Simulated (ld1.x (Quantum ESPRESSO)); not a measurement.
# Pseudopotential generation for Zr: PAW, PBE

Task: generate the file, and judge it by its errors in other configurations, its logarithmic derivatives, its ghosts and its cutoff.

Method: ld1.x (Quantum ESPRESSO) 7.5, PBE, scalar-relativistic.

## 1. The design

The settings as typed:

```json
{"element": "zirconium (Zr, Z = 40)", "type": "PAW", "frozen core": "[Ar] 3d10", "valence charge": "12", "reference configuration": "4s2 4p6 4d2 5s1.75 5p0 (charge +0.25)", "partial waves": "4s (bound): rcut 1.55, rcutus 1.70 bohr; 5s (bound): rcut 1.55, rcutus 1.70 bohr; 4p (bound): rcut 1.80, rcutus 2.00 bohr; 5p (bound, empty): rcut 1.80, rcutus 2.00 bohr; 4d (bound): rcut 2.30, rcutus 2.75 bohr; 4d channel at -0.05 Ry: rcut 2.30, rcutus 2.75 bohr", "local potential": "all-electron potential smoothed inside 2.35 bohr (lloc = -1)", "core correction": "Bessel-smoothed model core inside 1.35 bohr", "augmentation charge": "PSQ, inside the norm-conserving radii"}
```

An earlier all-electron run gives the scale for the radii.

All-electron outer shells of the reference configuration (PBE, scalar-relativistic, ld1.x):

```csv
shell,level (eV),outermost node (bohr),outermost maximum (bohr)
3p,-319.20,0.18,0.40
3d,-176.25,–,0.35
4s,-56.05,0.55,1.08
4p,-34.01,0.56,1.17
5s,-5.75,1.47,3.11
4d,-5.10,0.58,1.59
5p,-2.59,1.69,4.00
```

## 2. The generation run

Input file Zr.in:

```
 &input
   title='Zr', zed=40., rel=1, dft='PBE', iswitch=3,
   config='[Kr] 4d2 5s1.75 5p0',
   nld=3, rlderiv=3.00, eminld=-6.0, emaxld=5.0, deld=0.02
 /
 &inputp
   pseudotype=3, lpaw=.true., tm=.true., lloc=-1, rcloc=2.35,
   nlcc=.true., new_core_ps=.true., rcore=1.35,
   which_augfun='PSQ', rmatch_augfun_nc=.true.,
   file_pseudopw='Zr.UPF', file_wfcaegen='ae.wfc', file_wfcncgen='nc.wfc', file_beta='beta', file_chi='chi', file_wfcusgen='us.wfc'
 /
6
4S  1  0   2.00   0.00  1.55  1.70  0.0
5S  2  0   1.75   0.00  1.55  1.70  0.0
4P  2  1   6.00   0.00  1.80  2.00  0.0
5P  3  1   0.00   0.00  1.80  2.00  0.0
4D  3  2   2.00   0.00  2.30  2.75  0.0
4D  3  2   0.00  -0.05  2.30  2.75  0.0
 &test
   configts(1)='4s2 4p6 4d2 5s1.75 5p0'
 /
```

Command:

```bash
$ ld1.x < Zr.in > Zr.out
```

Output in Zr.out (without the banner and most projector matrices):

```text
     Program LD1 v.7.5
     --------------------------- All-electron run ----------------------------

     Zr
     scalar relativistic calculation

     atomic number is 40.00
     dft =PBE   lsd =0 sic =0 latt =0  beta=0.20 tr2=1.0E-14
     Exchange-correlation= PBE
                           (   1   4   3   4   0   0   0)
     mesh =1225 r(mesh) = 100.59681 a.u. xmin = -7.00 dx = 0.01250
     1 Ry =  13.60569312 eV, c = 137.03599908

     n l     nl                  e(Ry)          e(Ha)          e(eV)
     1 0     1S 1( 2.00)     -1310.2383      -655.1192    -17826.7007
     2 0     2S 1( 2.00)      -181.6438       -90.8219     -2471.3904
     2 1     2P 1( 6.00)      -161.9912       -80.9956     -2204.0021
     3 0     3S 1( 2.00)       -29.8638       -14.9319      -406.3179
     3 1     3P 1( 6.00)       -23.4611       -11.7306      -319.2050
     4 0     4S 1( 2.00)        -4.1199        -2.0600       -56.0543
     4 1     4P 1( 6.00)        -2.5000        -1.2500       -34.0147
     3 2     3D 1(10.00)       -12.9544        -6.4772      -176.2540
     4 2     4D 1( 2.00)        -0.3745        -0.1872        -5.0951
     5 0     5S 1( 1.75)        -0.4228        -0.2114        -5.7527
     5 1     5P 1( 0.00)        -0.1906        -0.0953        -2.5939

     final scf error:  2.6E-15 reached in  24 iterations

     Etot =   -7196.973231 Ry,   -3598.486615 Ha,  -97919.809193 eV

     Ekin =    7400.091012 Ry,    3700.045506 Ha,  100683.367388 eV
     Encl =  -17324.803505 Ry,   -8662.401753 Ha, -235715.959907 eV
     Eh   =    2955.449689 Ry,    1477.724844 Ha,   40210.941505 eV
     Exc  =    -227.710426 Ry,    -113.855213 Ha,   -3098.158180 eV

     normalization and overlap integrals

     s(1S/1S) =  1.000000  <r> =   0.0371  <r2> =    0.0019  r(max) =   0.0241
     s(2S/2S) =  1.000000  <r> =   0.1626  <r2> =    0.0312  r(max) =   0.1368
     s(2P/2P) =  1.000000  <r> =   0.1417  <r2> =    0.0245  r(max) =   0.1093
     s(3S/3S) =  1.000000  <r> =   0.4585  <r2> =    0.2410  r(max) =   0.4060
     s(3P/3P) =  1.000000  <r> =   0.4621  <r2> =    0.2489  r(max) =   0.4010
     s(4S/4S) =  1.000000  <r> =   1.2130  <r2> =    1.6690  r(max) =   1.0764
     s(4P/4P) =  1.000000  <r> =   1.3687  <r2> =    2.1512  r(max) =   1.1748
     s(3D/3D) =  1.000000  <r> =   0.4525  <r2> =    0.2477  r(max) =   0.3495
     s(4D/4D) =  1.000000  <r> =   2.2533  <r2> =    6.3110  r(max) =   1.5859
     s(5S/5S) =  1.000000  <r> =   3.6431  <r2> =   15.1046  r(max) =   3.1147
     s(5P/5P) =  1.000000  <r> =   4.8529  <r2> =   27.1019  r(max) =   3.9993

     ------------------------ End of All-electron run ------------------------

     --------------------- Generating PAW atomic setup --------------------

      Generating local potential from pseudized AE potential:
      Matching radius rcloc =   2.3500

      Local pseudo, rcloc= 2.366 Estimated cut-off energy=     4.38 Ry

      Computing core charge for nlcc:

       r > 1.36 : true rho core
      Core charge pseudized with two Bessel functions
      Integrated core pseudo-charge :   1.40
      Wfc-us  4S rcutus= 1.709  Estimated cut-off energy=    18.07 Ry
      Wfc-us  5S rcutus= 1.709  Estimated cut-off energy=    34.56 Ry
      Wfc-us  4P rcutus= 1.986  Estimated cut-off energy=    21.22 Ry
      Wfc-us  5P rcutus= 1.986  Estimated cut-off energy=    38.02 Ry
      Wfc-us  4D rcutus= 2.749  Estimated cut-off energy=    15.32 Ry
      Wfc-us  4D rcutus= 2.749  Estimated cut-off energy=    17.79 Ry

     Required augmentation: PSQ   radius:    2.750000

     Q pseudized with Bessel functions
     Expected ecutrho=     142.2579 due to l1=  0   l2=  2

     Estimated PAW energy = -306.584338 Ryd

     The PAW screened D coefficients
     2.33183     0.84420     0.00000     0.00000     0.00000     0.00000
     0.84420     0.26174     0.00000     0.00000     0.00000     0.00000
     0.00000     0.00000    -1.06884    -0.14506     0.00000     0.00000
     0.00000     0.00000    -0.14506    -0.10337     0.00000     0.00000
     0.00000     0.00000     0.00000     0.00000    -0.36187    -0.21223
     0.00000     0.00000     0.00000     0.00000    -0.21223    -0.12182

     The PAW descreened D coefficients (US)
    -1.93157    -0.71632     0.00000     0.00000     0.00000     0.00000
    -0.71632    -0.29526     0.00000     0.00000     0.00000     0.00000
     0.00000     0.00000    -0.75368    -0.42095     0.00000     0.00000
     0.00000     0.00000    -0.42095    -0.38619     0.00000     0.00000
     0.00000     0.00000     0.00000     0.00000     0.77060     0.61308
     0.00000     0.00000     0.00000     0.00000     0.61308     0.45279

     ------------------- End of pseudopotential generation -------------------

     [... the all-electron block is printed once more ...]


     Computing logarithmic derivative in   2.98139
     Computing logarithmic derivative in   2.98139
     Computing the partial wave expansion
     R is outside the sphere for l=    0 j= 0.00
     R is outside the sphere for l=    0 j= 0.00
     R is outside the sphere for l=    1 j= 0.00
     R is outside the sphere for l=    1 j= 0.00
     R is outside the sphere for l=    2 j= 0.00
     R is outside the sphere for l=    2 j= 0.00

     ---------------------- Testing the pseudopotential ----------------------

     Zr
     scalar relativistic calculation

     atomic number is 40.00   valence charge is 12.00
     dft = SLA  PW   PBX  PBC   lsd =0 sic =0 latt =0  beta=0.20 tr2=1.0E-14
     mesh =1225 r(mesh) = 100.59681 xmin = -7.00 dx = 0.01250

     n l     nl             e AE (Ry)        e PS (Ry)    De AE-PS (Ry)
     1 0     4S   1( 2.00)       -4.11991       -4.11986       -0.00006
     2 1     4P   1( 6.00)       -2.50003       -2.49999       -0.00005
     3 2     4D   1( 2.00)       -0.37448       -0.37446       -0.00002
     2 0     5S   1( 1.75)       -0.42282       -0.42281       -0.00001
     3 1     5P   1( 0.00)       -0.19065       -0.19064       -0.00000

     eps = 9.5E-16  iter =  6

     Etot =   -7196.973231 Ry,   -3598.486615 Ha,  -97919.809193 eV
     Etotps =  -306.584335 Ry,    -153.292167 Ha,   -4171.292376 eV

     Ekin =     136.585655 Ry,      68.292827 Ha,    1858.342503 eV
     Encl =    -287.991762 Ry,    -143.995881 Ha,   -3918.327538 eV
     Ehrt =      72.532144 Ry,      36.266072 Ha,     986.850086 eV
     Ecxc =    -227.710371 Ry,    -113.855185 Ha,   -3098.157426 eV
     (Ecc =      -1.628219 Ry,      -0.814109 Ha,     -22.153044 eV)

     ---------------------- End of pseudopotential test ----------------------
```

Wall time 2 s (1 thread, shared host). This counts the later configuration tests of the new file too.

Partial waves on a coarse radial grid (AE all-electron, PS pseudo):

| r (bohr) | 5s AE | 5s PS | 4d AE | 4d PS |
| --- | --- | --- | --- | --- |
| 0.138 | -0.0909 | -0.1386 | -0.1661 | 0.0010 |
| 0.275 | 0.1392 | -0.2603 | -0.3042 | 0.0077 |
| 0.413 | 0.1381 | -0.3532 | -0.2264 | 0.0250 |
| 0.550 | -0.0186 | -0.4077 | -0.0452 | 0.0561 |
| 0.688 | -0.1735 | -0.4216 | 0.1532 | 0.1026 |
| 0.825 | -0.2615 | -0.3973 | 0.3267 | 0.1629 |
| 0.963 | -0.2785 | -0.3411 | 0.4651 | 0.2348 |
| 1.100 | -0.2392 | -0.2621 | 0.5651 | 0.3126 |
| 1.238 | -0.1627 | -0.1680 | 0.6319 | 0.3916 |
| 1.375 | -0.0674 | -0.0674 | 0.6706 | 0.4647 |
| 1.513 | 0.0351 | 0.0355 | 0.6879 | 0.5277 |
| 1.650 | 0.1347 | 0.1347 | 0.6892 | 0.5757 |
| 1.788 | 0.2274 | 0.2274 | 0.6791 | 0.6069 |
| 1.925 | 0.3092 | 0.3092 | 0.6612 | 0.6209 |
| 2.062 | 0.3796 | 0.3796 | 0.6383 | 0.6194 |
| 2.200 | 0.4389 | 0.4389 | 0.6119 | 0.6053 |
| 2.338 | 0.4870 | 0.4870 | 0.5838 | 0.5826 |
| 2.475 | 0.5245 | 0.5245 | 0.5551 | 0.5553 |
| 2.613 | 0.5530 | 0.5530 | 0.5262 | 0.5262 |
| 2.750 | 0.5730 | 0.5730 | 0.4978 | 0.4978 |
| 2.888 | 0.5859 | 0.5859 | 0.4699 | 0.4699 |
| 3.025 | 0.5922 | 0.5922 | 0.4430 | 0.4430 |
| 3.162 | 0.5931 | 0.5931 | 0.4171 | 0.4171 |
| 3.300 | 0.5892 | 0.5892 | 0.3919 | 0.3919 |
| 3.438 | 0.5811 | 0.5811 | 0.3678 | 0.3678 |
| 3.575 | 0.5698 | 0.5698 | 0.3448 | 0.3448 |

## 3. Configuration tests

Input file Zr.test.in:

```
 &input
   title='Zr', zed=40., rel=1, dft='PBE', iswitch=2,
   config='[Kr] 4d2 5s1.75 5p0'
 /
 &test
   file_pseudo='Zr.UPF', nconf=8,
   configts(1)='4s2 4p6 4d2 5s1.75 5p0',
   configts(2)='4s2 4p6 4d2 5s2 5p0',
   configts(3)='4s2 4p6 4d2 5s1 5p0',
   configts(4)='4s2 4p6 4d2 5s0 5p0',
   configts(5)='4s2 4p6 4d2 5s0 5p2',
   configts(6)='4s2 4p6 4d2 5s1.5 5p0',
   configts(7)='4s2 4p6 4d1 5s2 5p0',
   configts(8)='4s2 4p6 4d2 5s1 5p1'
 /
```

Command:

```bash
$ ld1.x < Zr.test.in > Zr.test.out
```

Zr.test.out, the pseudopotential blocks:

```text
     ---------------------- Testing the pseudopotential ----------------------

     Zr
     scalar relativistic calculation

     atomic number is 40.00   valence charge is 12.00
     dft =SLA  PW   PBX  PBC   lsd =0 sic =0 latt =0  beta=0.20 tr2=1.0E-14
     mesh =1225 r(mesh) = 100.59681 xmin = -7.00 dx = 0.01250

     n l     nl             e AE (Ry)        e PS (Ry)    De AE-PS (Ry)
     1 0     4S   1( 2.00)       -4.11991       -4.11986       -0.00006
     2 1     4P   1( 6.00)       -2.50003       -2.49999       -0.00005
     3 2     4D   1( 2.00)       -0.37448       -0.37446       -0.00002
     2 0     5S   1( 1.75)       -0.42282       -0.42281       -0.00001
     3 1     5P   1( 0.00)       -0.19065       -0.19064       -0.00000

     eps = 9.6E-16  iter =  6

     Etot =   -7196.973231 Ry,   -3598.486615 Ha,  -97919.809193 eV
     Etotps =  -306.584335 Ry,    -153.292167 Ha,   -4171.292376 eV

     Ekin =     136.585655 Ry,      68.292827 Ha,    1858.342503 eV
     Encl =    -287.991762 Ry,    -143.995881 Ha,   -3918.327538 eV
     Ehrt =      72.532144 Ry,      36.266072 Ha,     986.850086 eV
     Ecxc =    -227.710371 Ry,    -113.855185 Ha,   -3098.157426 eV
     (Ecc =      -1.628219 Ry,      -0.814109 Ha,     -22.153044 eV)

     ---------------------- End of pseudopotential test ----------------------

     ---------------------- Testing the pseudopotential ----------------------

     Zr
     [...]
     n l     nl             e AE (Ry)        e PS (Ry)    De AE-PS (Ry)
     1 0     4S   1( 2.00)       -4.00601       -4.00595       -0.00006
     2 1     4P   1( 6.00)       -2.38587       -2.38582       -0.00005
     3 2     4D   1( 2.00)       -0.26451       -0.26450       -0.00002
     2 0     5S   1( 2.00)       -0.32628       -0.32626       -0.00001
     3 1     5P   1( 0.00)       -0.10799       -0.10799       -0.00000

     eps = 1.8E-15  iter =  9

     Etot =   -7197.066779 Ry,   -3598.533389 Ha,  -97921.081979 eV
     Etotps =  -306.677894 Ry,    -153.338947 Ha,   -4172.565310 eV
     dEtot_ae =      -0.093548 Ry
     dEtot_ps =      -0.093559 Ry,   Delta E=       0.000011 Ry

     [...]
     ---------------------- End of pseudopotential test ----------------------

     ---------------------- Testing the pseudopotential ----------------------

     Zr
     [...]
     n l     nl             e AE (Ry)        e PS (Ry)    De AE-PS (Ry)
     1 0     4S   1( 2.00)       -4.49658       -4.49656       -0.00002
     2 1     4P   1( 6.00)       -2.87681       -2.87679       -0.00002
     3 2     4D   1( 2.00)       -0.73368       -0.73366       -0.00002
     2 0     5S   1( 1.00)       -0.73090       -0.73091        0.00001
     3 1     5P   1( 0.00)       -0.46021       -0.46021       -0.00000

     eps = 6.6E-15  iter =  8

     Etot =   -7196.542213 Ry,   -3598.271106 Ha,  -97913.944892 eV
     Etotps =  -306.153253 Ry,    -153.076626 Ha,   -4165.427204 eV
     dEtot_ae =       0.431018 Ry
     dEtot_ps =       0.431082 Ry,   Delta E=      -0.000064 Ry

     [...]
     ---------------------- End of pseudopotential test ----------------------

     ---------------------- Testing the pseudopotential ----------------------

     Zr
     [...]
     n l     nl             e AE (Ry)        e PS (Ry)    De AE-PS (Ry)
     1 0     4S   1( 2.00)       -5.07046       -5.07042       -0.00004
     2 1     4P   1( 6.00)       -3.44852       -3.44847       -0.00005
     3 2     4D   1( 2.00)       -1.27152       -1.27147       -0.00005
     2 0     5S   1( 0.00)       -1.17881       -1.17879       -0.00001
     3 1     5P   1( 0.00)       -0.85757       -0.85758        0.00001

     eps = 2.0E-15  iter = 10

     Etot =   -7195.591120 Ry,   -3597.795560 Ha,  -97901.004619 eV
     Etotps =  -305.202033 Ry,    -152.601017 Ha,   -4152.485204 eV
     dEtot_ae =       1.382111 Ry
     dEtot_ps =       1.382302 Ry,   Delta E=      -0.000191 Ry

     [...]
     ---------------------- End of pseudopotential test ----------------------
```

4 tests gave no usable energy difference (4s2 4p6 4d2 5s0 5p2; 4s2 4p6 4d2 5s1.5 5p0; 4s2 4p6 4d1 5s2 5p0; 4s2 4p6 4d2 5s1 5p1); the test run stopped with "negative rho".

The tests as a table, with energies relative to 4s2 4p6 4d2 5s1.75 5p0.

```tsv
valence configuration	charge	ΔE all-electron (eV)	error AE − PS (meV)
4s2 4p6 4d2 5s2 5p0	0	-1.273	+0.1
4s2 4p6 4d2 5s1 5p0	+1	5.864	-0.9
4s2 4p6 4d2 5s0 5p0	+2	18.805	-2.6
```

## 4. Logarithmic derivatives

Taken from the files of the generation run. The phase is arctan(r·u′/u) with u = r·R, unwrapped, with energies in Ry. A pole is an energy at which the radial function vanishes at the test radius. The pseudo phase is shifted by a multiple of π to meet the all-electron one at the reference energy. Levels narrower than the energy grid can be missing from the poles. Left out: s, where the overlap operator is not positive , so their phases aren't trusted. The last column is the largest difference on the grid between −1 and +1 Ry.

| channel | radius (bohr) | reference (Ry) | poles AE | poles PS | window around the reference with phases within 0.05 rad (Ry) | largest difference near zero (rad) |
| --- | --- | --- | --- | --- | --- | --- |
| p | 2.98 | -0.19 | -2.43, 2.72 | -2.43, 2.67 | below 4.5 | 0.002 |
| d | 2.98 | -0.37 | 0.05, 4.64 | 0.05, 4.76 | the whole range | 0.000 |

Phases (rad) along the scan:

| E (Ry) | p AE | p PS | d AE | d PS |
| --- | --- | --- | --- | --- |
| -6.00 | 1.424 | 1.424 | 1.431 | 1.431 |
| -5.48 | 1.415 | 1.415 | 1.424 | 1.424 |
| -4.96 | 1.405 | 1.405 | 1.416 | 1.416 |
| -4.44 | 1.393 | 1.393 | 1.407 | 1.407 |
| -3.92 | 1.376 | 1.376 | 1.395 | 1.395 |
| -3.40 | 1.349 | 1.349 | 1.381 | 1.381 |
| -2.88 | 1.278 | 1.278 | 1.362 | 1.362 |
| -2.36 | -1.660 | -1.660 | 1.335 | 1.335 |
| -1.84 | -1.796 | -1.796 | 1.294 | 1.294 |
| -1.32 | -1.864 | -1.864 | 1.213 | 1.213 |
| -0.80 | -1.962 | -1.962 | 0.929 | 0.929 |
| -0.28 | -2.170 | -2.170 | -1.208 | -1.208 |
| 0.24 | -2.848 | -2.849 | -1.657 | -1.657 |
| 0.76 | -4.036 | -4.038 | -1.813 | -1.813 |
| 1.28 | -4.441 | -4.444 | -2.017 | -2.016 |
| 1.80 | -4.590 | -4.592 | -2.621 | -2.615 |
| 2.32 | -4.669 | -4.673 | -3.964 | -3.951 |
| 2.84 | -4.724 | -4.729 | -4.413 | -4.406 |
| 3.36 | -4.770 | -4.779 | -4.563 | -4.557 |
| 3.88 | -4.816 | -4.834 | -4.641 | -4.635 |
| 4.40 | -4.874 | -4.915 | -4.692 | -4.685 |
| 4.92 | -4.965 | -5.092 | -4.734 | -4.723 |

## 5. Cutoff and ghost test in a Bessel basis

This step uses the generator's waves and projectors in a separate script. Basis: spherical Bessel functions vanishing at 20 bohr, q² up to the cutoff; potential fixed at the reference.

No cutoffs are read. The overlap operator is not positive in s (lowest eigenvalue -3.272), so the test is not defined there. The ghost test is not conclusive.

## 6. Summary of results

| quantity | value |
| --- | --- |
| cutoffs | not determined |
| bound ghosts | not determined |
| largest test error (AE − PS) | -2.6 meV, for 4s2 4p6 4d2 5s0 5p0 (4 tests unsolved) |
| largest phase difference near zero energy, channels read | 0.002 rad |
| lowest eigenvalue of the overlap (Bessel basis) | -3.272 (s) |
| density cutoff estimated by the generator | 142 Ry |

What this shows: The overlap operator is not positive definite in s, so a plane-wave run would break down once the basis is large enough. By total energies transferability is very good where solved: the largest error is 2.6 meV on 18.8 eV, for 4s2 4p6 4d2 5s0 5p0. The test run broke off, so later configurations gave nothing; the verdict rests on few tests. No cutoffs are read. Ghosts could not be judged. Near zero energy the phases of the channels with partial waves that could be evaluated agree within 0.002 rad.
